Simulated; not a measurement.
# LuSb5: a trial structure relaxed, part 3 of 3

Aim: relax a trial structure of LuSb5 and see where it ends.

DFT PBE, scalar-relativistic, plane waves, PAW. The steps go on from the part before.

### 4 Changed: ecutwfc 40.4 Ry, ecutrho_ratio 9, preconditioner ldos

File input.yaml:

```yaml
crystal:
  lattice:
    - [6.0392216377, 2.7e-09, 0.0]
    - [-3.0196108212, 5.230119356, 0.0]
    - [0.0, 0.0, 5.7209994698]
  atoms:
    - { symbol: Lu, position: [0.0, 0.0, 0.0] }
    - { symbol: Sb, position: [0.3333333333, 0.6666666667, 0.0] }
    - { symbol: Sb, position: [0.6666666667, 0.3333333333, 0.0] }
    - { symbol: Sb, position: [0.5, 0.0, 0.5] }
    - { symbol: Sb, position: [0.5, 0.5, 0.5] }
    - { symbol: Sb, position: [0.0, 0.5, 0.5] }
basis:
  ecutwfc: "40.4 Ry"
  ecutrho_ratio: 9
kpoints:
  mp_grid: { grid: [6, 6, 8] }
hamiltonian:
  xc: pbe
scf:
  occupations: { method: gaussian, width: 0.1 }
  mixing: { preconditioner: ldos }
output:
  forces: true
  eigenvalues: true
  stress: true
```

Started as:

```bash
$ dft run input.yaml --threads 1 --pin off --max-ram 2560MiB --backend cpu --events-out ev --progress --plain --runs-dir out
```

Standard output, cut to the lines that bear on the results:

```text
Warning: RAYON_NUM_THREADS=1 ignored (pool sized by the plan → 1); use --threads N
[...]
Pseudopotentials: kind: paw
Pseudopotential: Lu, paw, valence charge 25, recommended cutoff 420 eV (normal), Lu.paw
Pseudopotential: Sb, paw, valence charge 15, recommended cutoff 420 eV (normal), Sb.paw
Functional definition: PBE
[...]
Crystal: 6 atoms, lattice volume = 180.703 Å³
[...]
  atom   3  Sb    -0.00000000     0.00000000     0.00000000
  atom   4  Sb     0.00000000     0.00000000     0.00000000
  atom   5  Sb     0.00000000    -0.00000000     0.00000000
  atom   6  Sb     0.00000000     0.00000000     0.00000000
[...]
--- Stress (GPa, compression-positive) ---
       -0.004291       0.000000      -0.000000
        0.000000      -0.004291       0.000000
        0.000000       0.000000       0.002685
  P = ⅓ Tr σ = -0.0020 GPa (-0.020 kbar)
--- Band table (eV; the first three rows and the last of 35) ---
[...]
```

It took 64 s on 1 thread of Intel Xeon at 2.50GHz (Skylake/Cascade Lake), shared host; peak memory 0.99 GiB.

```csv
run,ending,energy change,pressure (GPa),gap (eV),force (eV/Å),cycles,time
step 3,converged,0,0.0,0.00,0.00,-,9.2 min
variant,converged,-1.4 meV/atom,0.0,0.00,0.00,7,64 s
```

Changing the cutoff, numerical grids and mixing moves the energy by -1.4 meV/atom. Mixing only sets the path, so the shift comes from the other change.

### 5 Outcome

This closing draws on all 3 parts. Changes of volume or cell count from the first structure of part 1.

| quantity | value |
| --- | --- |
| symmetry at the end (tolerance 0.05 Å) | space group P6/mmm (No. 191) |
| conventional cell | a = 6.039 Å, b = 6.039 Å, c = 5.721 Å, α = 90.00°, β = 90.00°, γ = 120.00° |
| volume | 30.12 Å³/atom |
| energy over the elements | +0.21 eV/atom |
| gap on the mesh | none (metal) |

What this shows: The space group P6/mmm (No. 191) is kept, and the volume per atom shrinks by 2.6 % from the first guess. With a positive formation energy it can't be a ground state. No finished test with a distortion of lower symmetry is shown, so the end may be a saddle point. The runs treat Lu, Sb without spin-orbit coupling.
